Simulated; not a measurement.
# CH11NOSi3: the cost of one run

Method: RKS r2SCAN/STO-3G.

## 1. The system as given

Bond lengths (14 of 16 bonds, heavy atoms first): N1–C2 1.437 Å, C2–O3 1.455 Å, C2–Si4 1.965 Å, C2–Si5 1.916 Å, Si5–Si6 2.302 Å, N1–H7 1.074 Å, N1–H8 0.997 Å, O3–H9 0.956 Å, Si4–H10 1.483 Å, Si4–H11 1.548 Å, Si4–H12 1.436 Å, Si5–H13 1.547 Å, Si5–H14 1.508 Å, Si6–H15 1.481 Å. Angles (14 of 28 angles, heavy atoms first): N1–C2–O3 105.6°, N1–C2–Si4 107.9°, N1–C2–Si5 108.6°, O3–C2–Si4 117.3°, O3–C2–Si5 116.4°, Si4–C2–Si5 100.6°, C2–Si5–Si6 111.5°, C2–N1–H7 104.8°, C2–N1–H8 107.2°, C2–O3–H9 104.5°, C2–Si4–H10 113.1°, C2–Si4–H11 105.4°, C2–Si4–H12 109.5°, C2–Si5–H13 107.0°.

Coordinates:

```xyz
17

N    -2.0199   -0.2468    1.0850
C    -0.9599   -0.2161    0.1148
O    -1.6028    0.0659   -1.1595
Si    0.0469   -1.8974    0.2644
Si    0.3652    1.0401    0.6967
Si    1.9962    1.3474   -0.8982
H    -2.5042    0.7080    0.9938
H    -2.7346   -0.8395    0.7216
H    -0.9301   -0.1177   -1.8135
H     0.6428   -2.1005    1.6066
H    -0.9985   -3.0209    0.0598
H     1.0052   -1.9785   -0.8020
H    -0.3552    2.3928    0.9074
H     0.9508    0.6809    2.0389
H     1.3525    1.4788   -2.2250
H     2.8540    2.5503   -0.5880
H     2.8727    0.1528   -0.9625
```

## 2. Relaxing the start

Contents of input.yaml:

```yaml
crystal:
  periodic: [false, false, false]
  atoms:
    - { symbol: "N", position_ang: [-2.0199, -0.2468, 1.085] }
    - { symbol: C, position_ang: [-0.9599, -0.2161, 0.1148] }
    - { symbol: O, position_ang: [-1.6028, 0.0659, -1.1595] }
    - { symbol: Si, position_ang: [0.0469, -1.8974, 0.2644] }
    - { symbol: Si, position_ang: [0.3652, 1.0401, 0.6967] }
    - { symbol: Si, position_ang: [1.9962, 1.3474, -0.8982] }
    - { symbol: H, position_ang: [-2.5042, 0.708, 0.9938] }
    - { symbol: H, position_ang: [-2.7346, -0.8395, 0.7216] }
    - { symbol: H, position_ang: [-0.9301, -0.1177, -1.8135] }
    - { symbol: H, position_ang: [0.6428, -2.1005, 1.6066] }
    - { symbol: H, position_ang: [-0.9985, -3.0209, 0.0598] }
    - { symbol: H, position_ang: [1.0052, -1.9785, -0.802] }
    - { symbol: H, position_ang: [-0.3552, 2.3928, 0.9074] }
    - { symbol: H, position_ang: [0.9508, 0.6809, 2.0389] }
    - { symbol: H, position_ang: [1.3525, 1.4788, -2.225] }
    - { symbol: H, position_ang: [2.854, 2.5503, -0.588] }
    - { symbol: H, position_ang: [2.8727, 0.1528, -0.9625] }
basis:
  gaussian: { orbitals: STO-3G }
hamiltonian:
  xc: r2scan
relax:
  f_tol: 0.02
  max_steps: 40
```

Launch:

```bash
$ dft run input.yaml --threads 1 --pin off --max-ram 2048MiB --backend cpu --events-out ev --progress --plain --runs-dir out
```

Q: Estimate wall time and peak memory on 1 thread of an Arm CPU, shared host.

About 79 s, with a peak of 0.19 GiB.
